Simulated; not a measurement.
# Al3BSb4: one candidate of a structure search

Aim: relax a trial structure of Al3BSb4 and see where it ends.

Computed with an electronic-structure code (DFT PBE, scalar-relativistic, plane waves, PAW, unless a step's input says otherwise).

**1. The starting structure**

It takes space group Amm2 (No. 38, orthorhombic). Conventional cell: a = 3.955 Å, b = 7.910 Å, c = 11.186 Å, α = 90.00°, β = 90.00°, γ = 90.00°. Al (site symmetry mm2) has 4 Sb at 2.42 Å as nearest neighbours. Al (site symmetry m) is surrounded by 4 Sb at 2.42 Å. B (site symmetry mm2) is surrounded by 4 Sb at 2.42 Å. Sb (site symmetry mm2) is surrounded by 2 Al at 2.42 Å and 2 B at 2.42 Å. Sb (site symmetry m) is surrounded by 3 Al at 2.42 Å and 1 B at 2.42 Å. Sb (site symmetry mm2) has 4 Al at 2.42 Å as nearest neighbours.

Structure file:

```cif
data_structure
_symmetry_space_group_name_H-M 'Amm2'
_symmetry_Int_Tables_number 38
_cell_length_a 3.9549
_cell_length_b 7.9097
_cell_length_c 11.1860
_cell_angle_alpha 90.000
_cell_angle_beta 90.000
_cell_angle_gamma 90.000
_cell_volume 349.92
loop_
_atom_site_label
_atom_site_type_symbol
_atom_site_symmetry_multiplicity
_atom_site_Wyckoff_symbol
_atom_site_fract_x
_atom_site_fract_y
_atom_site_fract_z
_atom_site_occupancy
Al1 Al 2 b 0.50000 0.50000 0.87500 1
Al2 Al 4 d 0.00000 0.25000 0.12500 1
B1 B 2 b 0.50000 0.50000 0.37500 1
Sb1 Sb 2 a 0.00000 0.00000 0.00000 1
Sb2 Sb 4 e 0.50000 0.25000 0.75000 1
Sb3 Sb 2 a 0.00000 0.50000 0.00000 1
```

The start is an ordering of an alloy on its end members' structure types: elements ordered on the sites of the AlSb type, B/Al on Al (Amm2, No. 38).

**2. The guess as it stands, on a coarse mesh**

The input, input.yaml:

```yaml
crystal:
  lattice:
    - [3.9548544, 0.0, 0.0]
    - [0.0, 3.9548544, 5.59300873]
    - [0.0, -3.9548544, 5.59300873]
  atoms:
    - { symbol: Al, position: [0.5, 0.375, 0.375] }
    - { symbol: Al, position: [0.0, 0.375, 0.875] }
    - { symbol: Al, position: [0.0, 0.875, 0.375] }
    - { symbol: B, position: [0.5, 0.875, 0.875] }
    - { symbol: Sb, position: [0.0, 0.0, 0.0] }
    - { symbol: Sb, position: [0.5, 0.0, 0.5] }
    - { symbol: Sb, position: [0.5, 0.5, 0.0] }
    - { symbol: Sb, position: [0.0, 0.5, 0.5] }
basis:
  ecutwfc: 420
kpoints:
  mp_grid: { grid: [4, 4, 4] }
hamiltonian:
  xc: pbe
scf:
  occupations: { method: gaussian, width: 0.1 }
  lower_state_search: "off"
output:
  forces: true
  stress: true
  eigenvalues: true
```

Launch:

```bash
$ dft run input.yaml --threads 1 --pin off --max-ram 2560MiB --backend cpu --events-out ev --progress --plain --runs-dir out
```

Standard output (excerpt; [...] marks lines left out):

```text
Warning: RAYON_NUM_THREADS=1 ignored (pool sized by the plan → 1); use --threads N
[...]
Pseudopotentials: kind: paw
Pseudopotential: Al, paw, valence charge 3, recommended cutoff 420 eV (normal), Al.paw
Pseudopotential: B, paw, valence charge 3, recommended cutoff 420 eV (normal), B.paw
Pseudopotential: Sb, paw, valence charge 15, recommended cutoff 420 eV (normal), Sb.paw
Functional definition: PBE
[...]
Crystal: 8 atoms, lattice volume = 174.959 Å³
Basis set: ecut = 420 eV, 3439 PW (Γ), exchange–correlation on 54×96×96 points (8 copies of the dense FFT grid, shifted against one another)
Bands: 44, of which v1, the nominal top of the filled ones, is band 36 counted from 1 (35 counted from 0)
Symmetry: 4 space group operations
[...]
Entropy (-TS):   -0.001981 eV (-0.248 meV/atom)
Fermi energy:    9.429866 eV
[...]
--- Forces (eV/Å), atoms counted from 1 ---
  atom   1  Al     0.00000000     0.00000000     0.17382238
  atom   2  Al     0.00000000     0.26605437    -0.00190674
  atom   3  Al     0.00000000    -0.26605437    -0.00190674
  atom   4  B      0.00000000     0.00000000     0.00013647
  atom   5  Sb    -0.00000000     0.00000000    -3.63379165
  atom   6  Sb     0.00000000    -2.47666107     1.72227585
  atom   7  Sb     0.00000000     2.47666107     1.72227585
  atom   8  Sb    -0.00000000     0.00000000     0.01910086
[...]
--- Stress (GPa, compression-positive) ---
       22.003866       0.000000       0.000000
        0.000000      21.261416       0.000000
        0.000000       0.000000      20.814512
  P = ⅓ Tr σ = 21.3599 GPa (213.599 kbar)
--- Band table (eV; the first three rows and the last of 21) ---
[...]
```

Run time: 16 s. Hardware: 1 thread of Arm Neoverse V1, shared host; peak memory 0.41 GiB.

The probe gives pressure 21.4 GPa, largest force 3.63 eV/Å, gap on this mesh 0.09 eV. A guess like this is first relaxed loosely on the coarse mesh.

(Part 1 of 3 ends here.)
